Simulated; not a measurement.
**MnRh: one candidate structure**

Where does MnRh go from the start given, tungsten carbide type (P-6m2, No. 187)?

Computed with an electronic-structure code (DFT PBE, scalar-relativistic, plane waves, PAW, unless a step's input says otherwise).

1 further run of the same task is left out (it didn't finish).

### 1 Starting point

The structure is hexagonal, space group P-6m2 (No. 187). Conventional cell: a = 3.154 Å, b = 3.154 Å, c = 3.076 Å, α = 90.00°, β = 90.00°, γ = 120.00°. Around Mn (site symmetry -6m2) lie 6 Rh at 2.38 Å. Rh (site symmetry -6m2) is surrounded by 6 Mn at 2.38 Å.

Structure file:

```cif
data_structure
_symmetry_space_group_name_H-M 'P-6m2'
_symmetry_Int_Tables_number 187
_cell_length_a 3.1537
_cell_length_b 3.1537
_cell_length_c 3.0759
_cell_angle_alpha 90.000
_cell_angle_beta 90.000
_cell_angle_gamma 120.000
_cell_volume 26.49
loop_
_atom_site_label
_atom_site_type_symbol
_atom_site_symmetry_multiplicity
_atom_site_Wyckoff_symbol
_atom_site_fract_x
_atom_site_fract_y
_atom_site_fract_z
_atom_site_occupancy
Mn1 Mn 1 a 0.00000 0.00000 0.00000 1
Rh1 Rh 1 f 0.66667 0.33333 0.50000 1
```

### 2 Probe: one point at the start

The input, input.yaml:

```yaml
crystal:
  lattice:
    - [3.1536813362, 0.0, 0.0]
    - [-1.5768406681, 2.7311681526, 0.0]
    - [0.0, 0.0, 3.0759386599]
  atoms:
    - { symbol: Mn, position: [0.0, 0.0, 0.0], spin: 4.0 }
    - { symbol: Rh, position: [0.6666666667, 0.3333333333, 0.5] }
basis:
  ecutwfc: 420
kpoints:
  mp_grid: { grid: [6, 6, 6] }
hamiltonian:
  xc: pbe
scf:
  occupations: { method: gaussian, width: 0.1 }
  lower_state_search: "off"
output:
  forces: true
  stress: true
  eigenvalues: true
  populations: true
magnetization:
  spin_polarized: true
```

On the command line:

```bash
$ dft run input.yaml --threads 1 --pin off --max-ram 2560MiB --backend cpu --events-out ev --progress --plain --runs-dir out
```

Standard output (excerpt; [...] marks lines left out):

```text
Warning: RAYON_NUM_THREADS=1 ignored (pool sized by the plan → 1); use --threads N
[...]
Pseudopotentials: kind: paw
Pseudopotential: Mn, paw, valence charge 15, recommended cutoff 420 eV (normal), Mn.paw
Pseudopotential: Rh, paw, valence charge 17, recommended cutoff 420 eV (normal), Rh.paw
Functional definition: PBE
[...]
Crystal: 2 atoms, lattice volume = 26.494 Å³
Basis set: ecut = 420 eV, 527 PW (Γ), exchange–correlation on 48×48×48 points (8 copies of the dense FFT grid, shifted against one another)
Bands: 22, of which v1, the nominal top of the filled ones, is band 16 counted from 1 (15 counted from 0)
Symmetry: 12 space group operations
Space group: P-6m2 (ITA 187), of the structure as read, at distance tolerance 3.0e-5 Å
[...]
Free energy (F): -10300.718903 eV
[...]
E sigma→0 (E₀):  -10300.713396 eV
Entropy (-TS):   -0.011014 eV (-5.507 meV/atom)
Fermi energy:    19.924411 eV
[...]
--- Forces (eV/Å), atoms counted from 1 ---
  atom   1  Mn     0.00000000     0.00000000     0.00000000
  atom   2  Rh     0.00000000    -0.00000000     0.00000000
[...]
--- Stress (GPa, compression-positive) ---
       27.221414      -0.000000       0.000000
       -0.000000      27.221414       0.000000
        0.000000       0.000000      34.877574
  P = ⅓ Tr σ = 29.7735 GPa (297.735 kbar)
--- Band table (eV; the first three rows and the last of 56) ---
[... band rows left out ...]
[...]
--- Löwdin populations: 2 sites ---
  site symbol       q [e]    m [muB]
     0     Mn     14.6127     2.9103
     1     Rh     17.1639     0.2904
  spilling = 0.006982 (of n_electrons = 32.000000)
```

Run time: 3.1 s. Hardware: 1 thread of Intel Xeon 6975P-C (Granite Rapids), shared host; peak memory 0.34 GiB.

Per atom:

```csv
atom,moment in the atom's sphere (μB),Löwdin electrons
Mn1,2.71,14.61
Rh2,0.29,17.16
```

The Löwdin counts miss 0.22 of the 32 electrons, which the atomic orbitals do not span, so they are no charges.

Read-out: pressure 29.8 GPa, largest force 0.00 eV/Å, gap on this mesh none (metal). Stress or forces are large, so a loose relaxation on a coarse mesh comes first.

### 3 Rough relaxation on the coarse mesh

input.yaml: that of step 2 with these lines changed.

```diff
@@ -6,4 +6,4 @@
   atoms:
-    - { symbol: Mn, position: [0.0, 0.0, 0.0], spin: 4.0 }
-    - { symbol: Rh, position: [0.6666666667, 0.3333333333, 0.5] }
+    - { symbol: Mn, position: [0.0, 0.0, 0.0], spin: 2.98 }
+    - { symbol: Rh, position: [0.6666666667, 0.3333333333, 0.5], spin: 0.32 }
 basis:
@@ -24 +24,6 @@
   spin_polarized: true
+relax:
+  adjacent_minimum: "off"
+  f_tol: 0.04
+  max_steps: 70
+  cell: { stress_tol: 0.4 }
```

On the command line:

```bash
$ dft run input.yaml --threads 1 --pin off --max-ram 2560MiB --backend cpu --events-out ev --progress --plain --runs-dir out
```

Standard output:

```text
Warning: RAYON_NUM_THREADS=1 ignored (pool sized by the plan → 1); use --threads N
Engine: dft, x86_64-unknown-linux-gnu
[... 4 set-up lines as earlier in the session ...]
  parameter kappa = 0.804
  parameter beta = 0.06672455060314922
  exchange = pbe_x(kappa = kappa, mu = beta*pi^2/3)
  correlation = pbe_c(beta = beta)
Crystal: 2 atoms, lattice volume = 26.494 Å³
Basis set: ecut = 420 eV, 527 PW (Γ), exchange–correlation on 48×48×48 points (8 copies of the dense FFT grid, shifted against one another)
Bands: 22, of which v1, the nominal top of the filled ones, is band 16 counted from 1 (15 counted from 0)
[... 2 set-up lines as earlier in the session ...]
Magnetic group: BNS 187.209 (UNI 1439), of the structure as read, at distance tolerance 3.0e-5 Å
k-points: 28 of 216 (time reversal used)
Non-local potential: Mn, projectors of the file, l = 0: 3, l = 1: 2, l = 2: 3, l = 3: 1
Non-local potential: Rh, projectors of the file, l = 0: 3, l = 1: 2, l = 2: 2, l = 3: 1
PAW form: soft (Blöchl's): semilocal exchange-correlation on the pseudo side does not see the compensation charge
PAW one-centre angular grid: Mn, 590 points (default); XC on 64 Gauss nodes
PAW one-centre angular grid: Rh, 590 points (default); XC on 64 Gauss nodes
Initial density: superposition of atomic densities (chi_scale 0.1, normalization cell)
Starting moments: Σ|m| = 3.3 μB on 2 of 2 sites
Initial wavefunctions: pseudopotential atomic-orbital guess
Functional: x = pbe(κ = 0.804, μ = 0.2195149727645171), c = pbe(β = 0.06672455060314922)
SCF iter   1: F=—  HF=-10301.883520 eV  |F-HF|=—  |Δ(HF+E_count)|=         —  Δρ=1.43e-1 (↑9.30e-2 ↓1.43e-1)  dr2=1.79e1  dr2_m=4.71e-1  M=2.609 μB ∫|m|=2.610 μB  β_m=0.30  ethr=3.10e-3  ⟨swp⟩=4.4  Hψ=4578  notcnv=0
preconditioner: auto → none  [metal: Δε(μ)=0.050 eV  Ē_g=7.854 eV  σ=0.100 eV  W_gap=0.26  n_scr=8 (ndim 8)  ℏωp=28.9 eV  f_vac=0.000  D(μ)=3.16/eV (n_scr^D=46)  sad-step TF]
SCF iter   2: F=—  HF=-10301.055702 eV  |F-HF|=—  |Δ(HF+E_count)|=   8.28e-1  Δρ=7.51e-2 (↑7.51e-2 ↓6.29e-2)  dr2=4.02e0  dr2_m=7.52e-2  M=2.967 μB ∫|m|=2.972 μB  β_m=0.30  ethr=3.10e-3  ⟨swp⟩=3.4  Hψ=2895  notcnv=0  defer=54
SCF iter   3: F=—  HF=-10300.639481 eV  |F-HF|=—  |Δ(HF+E_count)|=   4.16e-1  Δρ=1.90e-2 (↑1.62e-2 ↓1.90e-2)  dr2=7.56e-2  dr2_m=4.30e-2  M=3.053 μB ∫|m|=3.062 μB  β_m=0.30  ethr=3.10e-3  ⟨swp⟩=2.7  Hψ=2361  notcnv=0  defer=61
SCF iter   4: F=—  HF=-10300.667374 eV  |F-HF|=—  |Δ(HF+E_count)|=   2.79e-2  Δρ=1.31e-2 (↑1.31e-2 ↓1.25e-2)  dr2=1.93e-2  dr2_m=3.12e-2  M=3.083 μB ∫|m|=3.096 μB  β_m=0.30  ethr=2.36e-4  ⟨swp⟩=2.4  Hψ=1961  notcnv=0  defer=61
SCF iter   5: F=—  HF=-10300.690087 eV  |F-HF|=—  |Δ(HF+E_count)|=   2.27e-2  Δρ=1.15e-2 (↑8.62e-3 ↓1.15e-2)  dr2=1.11e-2  dr2_m=2.27e-2  M=3.109 μB ∫|m|=3.125 μB  β_m=0.30  ethr=6.05e-5  ⟨swp⟩=2.4  Hψ=1996  notcnv=0  defer=61
SCF iter   6: F=—  HF=-10300.701949 eV  |F-HF|=—  |Δ(HF+E_count)|=   1.19e-2  Δρ=8.06e-3 (↑8.06e-3 ↓7.18e-3)  dr2=7.42e-4  dr2_m=1.39e-2  M=3.114 μB ∫|m|=3.133 μB  β_m=0.30  ethr=3.48e-5  ⟨swp⟩=2.4  Hψ=1728  notcnv=0  defer=61
SCF iter   7: F=—  HF=-10300.708813 eV  |F-HF|=—  |Δ(HF+E_count)|=   6.86e-3  Δρ=6.25e-3 (↑6.17e-3 ↓6.25e-3)  dr2=3.22e-5  dr2_m=9.35e-3  M=3.125 μB ∫|m|=3.147 μB  β_m=0.30  ethr=2.32e-6  ⟨swp⟩=2.4  Hψ=2053  notcnv=0  defer=61
SCF iter   8: F=—  HF=-10300.712837 eV  |F-HF|=—  |Δ(HF+E_count)|=   4.02e-3  Δρ=5.18e-3 (↑4.91e-3 ↓5.18e-3)  dr2=3.07e-5  dr2_m=6.19e-3  M=3.134 μB ∫|m|=3.158 μB  β_m=0.30  ethr=1.01e-7  ⟨swp⟩=2.1  Hψ=2137  notcnv=0  defer=61
SCF iter   9: F=—  HF=-10300.715206 eV  |F-HF|=—  |Δ(HF+E_count)|=   2.37e-3  Δρ=4.15e-3 (↑4.15e-3 ↓4.14e-3)  dr2=2.14e-6  dr2_m=4.17e-3  M=3.141 μB ∫|m|=3.167 μB  β_m=1.00  ethr=9.60e-8  ⟨swp⟩=2.0  Hψ=2069  notcnv=0  defer=61
SCF iter  10: F=—  HF=-10300.716402 eV  |F-HF|=—  |Δ(HF+E_count)|=   1.20e-3  Δρ=1.29e-3 (↑1.09e-3 ↓1.29e-3)  dr2=3.50e-5  dr2_m=3.41e-4  M=3.155 μB ∫|m|=3.186 μB  β_m=1.00  ethr=6.70e-9  ⟨swp⟩=3.2  Hψ=3001  notcnv=0  defer=60
SCF iter  11: F=—  HF=-10300.717146 eV  |F-HF|=—  |Δ(HF+E_count)|=   7.43e-4  Δρ=5.82e-4 (↑5.82e-4 ↓4.83e-4)  dr2=6.54e-6  dr2_m=6.76e-5  M=3.161 μB ∫|m|=3.194 μB  β_m=0.30  ethr=6.70e-9  ⟨swp⟩=3.1  Hψ=2432  notcnv=0  defer=59
Mixer restart at iter 11: flushing history
spin-set hold released at iteration 11 (site moments contracting): the magnetisation degrees of freedom join the quasi-Newton model from the next iteration; the mixer history was flushed
SCF iter  12: F=—  HF=-10300.717942 eV  |F-HF|=—  |Δ(HF+E_count)|=   7.96e-4  Δρ=8.72e-4 (↑6.19e-4 ↓8.72e-4)  dr2=4.87e-5  dr2_m=1.30e-4  M=3.166 μB ∫|m|=3.199 μB  β_m=0.65  ethr=6.70e-9  ⟨swp⟩=2.2  Hψ=2090  notcnv=0  defer=59
SCF iter  13: F=—  HF=-10300.720207 eV  |F-HF|=—  |Δ(HF+E_count)|=   2.26e-3  Δρ=3.61e-3 (↑3.47e-3 ↓3.61e-3)  dr2=1.57e-2  dr2_m=4.68e-5  M=3.168 μB ∫|m|=3.202 μB  β_m=0.18  ethr=6.70e-9  ⟨swp⟩=3.6  Hψ=3056  notcnv=0  defer=59  recentre
SCF iter  14: F=—  HF=-10300.718635 eV  |F-HF|=—  |Δ(HF+E_count)|=   1.57e-3  Δρ=8.71e-4 (↑6.34e-4 ↓8.71e-4)  dr2=3.15e-5  dr2_m=1.36e-4  M=3.173 μB ∫|m|=3.206 μB  β_m=0.43  ethr=6.70e-9  ⟨swp⟩=3.8  Hψ=3236  notcnv=0  defer=59
SCF iter  15: F=—  HF=-10300.718898 eV  |F-HF|=—  |Δ(HF+E_count)|=   2.63e-4  Δρ=2.48e-4 (↑2.48e-4 ↓2.06e-4)  dr2=4.25e-6  dr2_m=1.15e-5  M=3.187 μB ∫|m|=3.221 μB  β_m=0.41  ethr=6.70e-9  ⟨swp⟩=3.0  Hψ=2487  notcnv=0  defer=59
SCF iter  16: F=—  HF=-10300.718902 eV  |F-HF|=—  |Δ(HF+E_count)|=   3.94e-6  Δρ=6.88e-5 (↑5.97e-5 ↓6.88e-5)  dr2=1.96e-7  dr2_m=9.24e-7  M=3.189 μB ∫|m|=3.224 μB  β_m=0.47  ethr=6.70e-9  ⟨swp⟩=2.0  Hψ=2011  notcnv=0  defer=59
SCF iter  17: F=—  HF=-10300.718903 eV  |F-HF|=—  |Δ(HF+E_count)|=   6.38e-7  Δρ=5.01e-5 (↑4.21e-5 ↓5.01e-5)  dr2=7.73e-8  dr2_m=4.95e-7  M=3.189 μB ∫|m|=3.224 μB  β_m=0.74  ethr=3.13e-10  ⟨swp⟩=7.6  Hψ=5580  notcnv=0
SCF iter  18: F=-10300.718903 eV  HF=-10300.718903 eV  |F-HF|=9.09e-9  |Δ(HF+E_count)|=   6.62e-7  Δρ=6.31e-6 (↑6.31e-6 ↓5.31e-6)  dr2=1.29e-8  dr2_m=4.62e-9  M=3.190 μB ∫|m|=3.225 μB  ethr=2.41e-10  ⟨swp⟩=5.0  Hψ=5224  notcnv=0
SCF 1 converged in 18 iterations: F = -10300.718903 eV  dr2 = 1.29e-8
relax step   1: F+E_penalty+E_count = -10300.71890327 eV  Δ(F+E_penalty+E_count) = +0.000e0 eV  max|allowed force component| = 1.480e-16 eV/Å  Δτ_max = 0.0000 Å  P = +29.774 GPa  Ω = 26.494 Å³  (18 SCF iters, dr2 threshold 1.00e-7 eV, accepted)
[... from here on, the SCF cycles and remarks between the steps are left out ...]
relax step   2: F+E_penalty+E_count = -10301.05143845 eV  Δ(F+E_penalty+E_count) = -3.325e-1 eV  max|allowed force component| = 2.220e-16 eV/Å  Δτ_max = 0.0000 Å  P = +5.094 GPa  Ω = 29.889 Å³  energy of the carried Pulay correction = -2.078e-3 eV  (13 SCF iters, dr2 threshold 2.00e-7 eV, accepted)
relax step   3: F+E_penalty+E_count = -10301.07086445 eV  Δ(F+E_penalty+E_count) = -1.943e-2 eV  max|allowed force component| = 3.146e-16 eV/Å  Δτ_max = 0.0000 Å  P = +1.680 GPa  Ω = 30.621 Å³  energy of the carried Pulay correction = -2.517e-3 eV  (10 SCF iters, dr2 threshold 2.00e-7 eV, accepted)
relax step   4: F+E_penalty+E_count = -10301.10433880 eV  Δ(F+E_penalty+E_count) = -3.347e-2 eV  max|allowed force component| = 2.035e-16 eV/Å  Δτ_max = 0.0000 Å  P = -3.061 GPa  Ω = 31.409 Å³  energy of the carried Pulay correction = -3.051e-3 eV  (10 SCF iters, dr2 threshold 2.00e-7 eV, accepted)
relax step   5: F+E_penalty+E_count = -10301.16762126 eV  Δ(F+E_penalty+E_count) = -6.328e-2 eV  max|allowed force component| = 1.665e-16 eV/Å  Δτ_max = 0.0000 Å  P = -5.001 GPa  Ω = 31.328 Å³  energy of the carried Pulay correction = -3.122e-3 eV  (10 SCF iters, dr2 threshold 2.00e-7 eV, accepted)
relax step   6: F+E_penalty+E_count = -10301.30755267 eV  Δ(F+E_penalty+E_count) = -1.399e-1 eV  max|allowed force component| = 2.591e-16 eV/Å  Δτ_max = 0.0000 Å  P = -3.396 GPa  Ω = 29.779 Å³  energy of the carried Pulay correction = -2.392e-3 eV  (11 SCF iters, dr2 threshold 2.00e-7 eV, accepted)
relax step   7: F+E_penalty+E_count = -10301.40315709 eV  Δ(F+E_penalty+E_count) = -9.560e-2 eV  max|allowed force component| = 7.401e-17 eV/Å  Δτ_max = 0.0000 Å  P = -0.305 GPa  Ω = 28.482 Å³  energy of the carried Pulay correction = -1.758e-3 eV  (14 SCF iters, dr2 threshold 2.00e-7 eV, accepted)
relax step   8: F+E_penalty+E_count = -10301.36668251 eV  Δ(F+E_penalty+E_count) = +3.647e-2 eV  max|allowed force component| = 5.551e-17 eV/Å  Δτ_max = 0.0000 Å  P = -8.046 GPa  Ω = 28.874 Å³  energy of the carried Pulay correction = -2.101e-3 eV  (12 SCF iters, dr2 threshold 2.00e-7 eV, rejected (line search))
relax step   9: F+E_penalty+E_count = -10301.40651017 eV  Δ(F+E_penalty+E_count) = -3.353e-3 eV  max|allowed force component| = 3.701e-17 eV/Å  Δτ_max = 0.0000 Å  P = +1.576 GPa  Ω = 27.384 Å³  energy of the carried Pulay correction = -1.131e-3 eV  (16 SCF iters, accepted)
relax step  10: F+E_penalty+E_count = -10301.40836131 eV  Δ(F+E_penalty+E_count) = -1.851e-3 eV  max|allowed force component| = 7.401e-17 eV/Å  Δτ_max = 0.0000 Å  P = +0.065 GPa  Ω = 27.877 Å³  energy of the carried Pulay correction = -1.433e-3 eV  (12 SCF iters, dr2 threshold 2.00e-7 eV, accepted)
relax step  11: F+E_penalty+E_count = -10301.51437948 eV  Δ(F+E_penalty+E_count) = -1.060e-1 eV  max|allowed force component| = 7.401e-17 eV/Å  Δτ_max = 0.0000 Å  P = +4.858 GPa  Ω = 27.877 Å³  stress off target by 1.35e1 GPa  SCF on the basis re-selected at this cell (its energy is not comparable with the rows above)  (10 SCF iters)
relax step  12: F+E_penalty+E_count = -10301.56228009 eV  Δ(F+E_penalty+E_count) = -4.790e-2 eV  max|allowed force component| = 5.551e-17 eV/Å  Δτ_max = 0.0000 Å  P = +2.369 GPa  Ω = 27.918 Å³  energy of the carried Pulay correction = -3.673e-5 eV  (9 SCF iters, dr2 threshold 2.00e-7 eV, accepted)
relax step  13: F+E_penalty+E_count = -10301.58330039 eV  Δ(F+E_penalty+E_count) = -2.102e-2 eV  max|allowed force component| = 5.320e-17 eV/Å  Δτ_max = 0.0000 Å  P = +2.278 GPa  Ω = 27.328 Å³  energy of the carried Pulay correction = +2.566e-4 eV  (12 SCF iters, dr2 threshold 2.00e-7 eV, accepted)
relax step  14: F+E_penalty+E_count = -10301.58790730 eV  Δ(F+E_penalty+E_count) = -4.607e-3 eV  max|allowed force component| = 3.701e-17 eV/Å  Δτ_max = 0.0000 Å  P = -0.783 GPa  Ω = 28.157 Å³  energy of the carried Pulay correction = -2.013e-4 eV  (12 SCF iters, dr2 threshold 2.00e-7 eV, accepted)
relax step  15: F+E_penalty+E_count = -10301.58855084 eV  Δ(F+E_penalty+E_count) = -6.435e-4 eV  max|allowed force component| = 2.544e-17 eV/Å  Δτ_max = 0.0000 Å  P = +0.097 GPa  Ω = 27.931 Å³  energy of the carried Pulay correction = -6.253e-5 eV  (10 SCF iters, dr2 threshold 2.00e-7 eV, accepted)
relax step  16: F+E_penalty+E_count = -10301.58881108 eV  Δ(F+E_penalty+E_count) = -2.602e-4 eV  max|allowed force component| = 3.007e-17 eV/Å  Δτ_max = 0.0000 Å  P = +0.113 GPa  Ω = 27.931 Å³  stress off target by 1.14e-1 GPa  SCF on the basis re-selected at this cell (its energy is not comparable with the rows above)  (8 SCF iters)
basis re-selected at this cell: Δ(F+E_penalty+E_count) = -2.602e-4 eV, ΔP = +0.016 GPa vs the last step (what re-selecting the basis moved, of the pressure what is left beyond the Pulay correction that the steps carried, after the strain that the cell walked since its last selection, with what the two solves' SCF thresholds leave and, on support functions, any second-order correction that the steps lacked; it is no measure of the basis error at this ecutwfc). The dense FFT grid was sized anew with the basis: this SCF ran on 20×20×30 points, the steps before it on 20×20×27, so part of this shift can come from that change (see relax.cell in the input reference). This SCF's stress stands 1.14e-1 GPa from its target on what of the cell is left free (relax.cell.stress_tol is 4.00e-1 GPa) and its largest allowed force component is 3.01e-17 eV/Å (relax.f_tol is 4.00e-2 eV/Å): within both
SCF converged after 8 iterations
Magnetization: 3.4278 μB (17.7139 up, 14.2861 down)
Absolute magnetization: 3.5286 μB (∫|ρ↑−ρ↓|, with the PAW one-centre terms)
Spin contamination: 0.1593 ħ² per cell (⟨S²⟩ above its minimum at these occupations)
Per-site moments (μB) at R_I (Å): [(3.2027743729518185, 1.078472571530069), (0.09058029255793099, 1.078472571530069)]
Free energy (F): -10301.588811 eV
Harris-Foulkes:  -10301.588811 eV  (|F-HF|=5.09e-11)
Internal energy: -10301.573090 eV  (E = F + TS)
E sigma→0 (E₀):  -10301.580950 eV
Entropy (-TS):   -0.015721 eV (-7.861 meV/atom)
Fermi energy:    18.697307 eV
--- Per-component energies (eV) ---
  E_band       = -325.192128
  E_kinetic    = 875.767126
  E_local      = -3457.589024  (includes V_loc(G=0)·N_el)
  E_nonlocal   = 600.606442
  E_hartree    = 1325.916134
  E_xc         = -334.767345
  E_vxc        = -422.964062  (∫ρ·V_xc dr)
  E_paw        = -4889.127403  (= ΣΔE_a)
  E_vpaw       = -572.846500  (= ΣTr[D̂ρ^β])
  E_aug_tail   = 0.000851  (compensation charges beyond the density's cutoff)
  E_ewald      = -4422.379871
  E_smearing   = -0.015721  (= −TS)
  E_closure    = -0.000000  (closes the sum)
  Σ components = -10301.588811   (vs F -10301.588811, Δ=0.00e0)
--- Forces (eV/Å), atoms counted from 1 ---
  atom   1  Mn     0.00000000     0.00000000     0.00000000
  atom   2  Rh     0.00000000    -0.00000000     0.00000000
  max |Σ_I F_I| component: 2.31e-17 eV/Å
--- Stress (GPa, compression-positive) ---
        0.113729       0.000000       0.000000
        0.000000       0.113729       0.000000
        0.000000       0.000000       0.110961
  P = ⅓ Tr σ = 0.1128 GPa (1.128 kbar)
--- Band table (eV; the first three rows and the last of 56) ---
  k-point 0 ↑: bands = ["-62.1224", "-59.8122", "-30.8762", "-30.7819", "-30.7819", "-27.7332", "-27.4829", "-27.4829", "10.6690", "13.2939", "16.0668", "16.0668", "16.6208", "16.6208", "16.6381", "16.6381", "16.6558", "18.6480", "18.6480", "19.8722", "26.9004", "34.4384"]
  k-point 1 ↑: bands = ["-62.1221", "-59.8126", "-30.8701", "-30.7816", "-30.7816", "-27.7417", "-27.4832", "-27.4832", "10.9689", "13.3540", "15.8710", "15.8710", "16.4594", "16.4594", "16.5360", "17.0100", "17.0100", "18.6692", "18.6692", "18.7915", "28.3661", "34.2769"]
  k-point 2 ↑: bands = ["-62.1215", "-59.8133", "-30.8579", "-30.7812", "-30.7812", "-27.7587", "-27.4837", "-27.4837", "11.8000", "13.3788", "15.7327", "15.7327", "16.1321", "16.1321", "16.2556", "17.0401", "17.6133", "17.6133", "18.6012", "18.6012", "31.2670", "34.1336"]
  k-point 27 ↓: bands = ["-59.6719", "-58.5760", "-27.7899", "-27.7409", "-27.6506", "-27.3936", "-27.3528", "-27.2736", "14.9695", "15.0709", "15.8394", "15.9537", "16.0561", "18.1676", "19.0313", "19.5374", "20.0054", "21.0065", "24.8994", "25.6081", "26.8953", "27.5510"]
--- Relaxed structure (14 steps of the walk, 13 accepted, 2 SCFs on fresh bases) ---
  F+E_penalty+E_count = -10301.58881108 eV   max|allowed force component| = 3.007e-17 eV/Å   (the final SCF, on the basis selected at the relaxed cell)
  cell:  # Å, volume = 27.9311 Å³
    - [2.8020728640717003, -8.489180070084414e-34, 0.0]
    - [-1.4010364320358502, 2.4266662835411124, 0.0]
    - [0.0, 0.0, 4.107698200767098]
  atoms:
    - { symbol: Mn, position: [-2.7755575615628914e-17, -2.7266461463464244e-33, 0.0] }
    - { symbol: Rh, position: [0.6666666666666666, 0.33333333333333326, 0.5] }
--- Löwdin populations: 2 sites ---
  site symbol       q [e]    m [muB]
     0     Mn     14.5580     3.3691
     1     Rh     17.1859     0.0576
  spilling = 0.008005 (of n_electrons = 32.000000)
```

It took 68 s on 1 thread of Intel Xeon 6975P-C (Granite Rapids), shared host; peak memory 0.35 GiB.

Relaxation path:

```csv
step,energy from step 1 (eV/cell),largest force component (eV/Å),pressure (GPa),volume (Å³)
1,0.0000,0.0000,29.77,26.49
2,-0.3325,0.0000,5.09,29.89
3,-0.3520,0.0000,1.68,30.62
4,-0.3854,0.0000,-3.06,31.41
5,-0.4487,0.0000,-5.00,31.33
6,-0.5886,0.0000,-3.40,29.78
7,-0.6843,0.0000,-0.31,28.48
8,-0.6478,0.0000,-8.05,28.87
9,-0.6876,0.0000,1.58,27.38
10,-0.6895,0.0000,0.06,27.88
11,-0.7955,0.0000,4.86,27.88
12,-0.8434,0.0000,2.37,27.92
13,-0.8644,0.0000,2.28,27.33
14,-0.8690,0.0000,-0.78,28.16
15,-0.8696,0.0000,0.10,27.93
16,-0.8699,0.0000,0.11,27.93
```

Step 1 is the start. Steps 11, 16 each repeat the geometry before them on a plane-wave basis chosen anew, so the energy can jump there without any move. Step 8 was tried and not accepted.

|  | before | after | change |
| --- | --- | --- | --- |
| a (Å) | 3.154 | 2.802 | -11.1 % |
| b (Å) | 3.154 | 2.802 | -11.1 % |
| c (Å) | 3.076 | 4.108 | +33.5 % |
| volume (Å³/atom) | 13.25 | 13.97 | +5.4 % |
| shortest distance (Å) | 2.383 | 2.614 | +9.7 % |
| space group (0.01 Å) | P-6m2 | P-6m2 | same |

The run keeps the 12 symmetry operations of the start, so it could not have lowered the symmetry.

By site:

```csv
atom,moment in the atom's sphere (μB),Löwdin electrons
Mn1,3.20,14.56
Rh2,0.09,17.19
```

The Löwdin counts miss 0.26 of the 32 electrons, which the atomic orbitals do not span, so they are no charges.

[end of part 1 of 2]
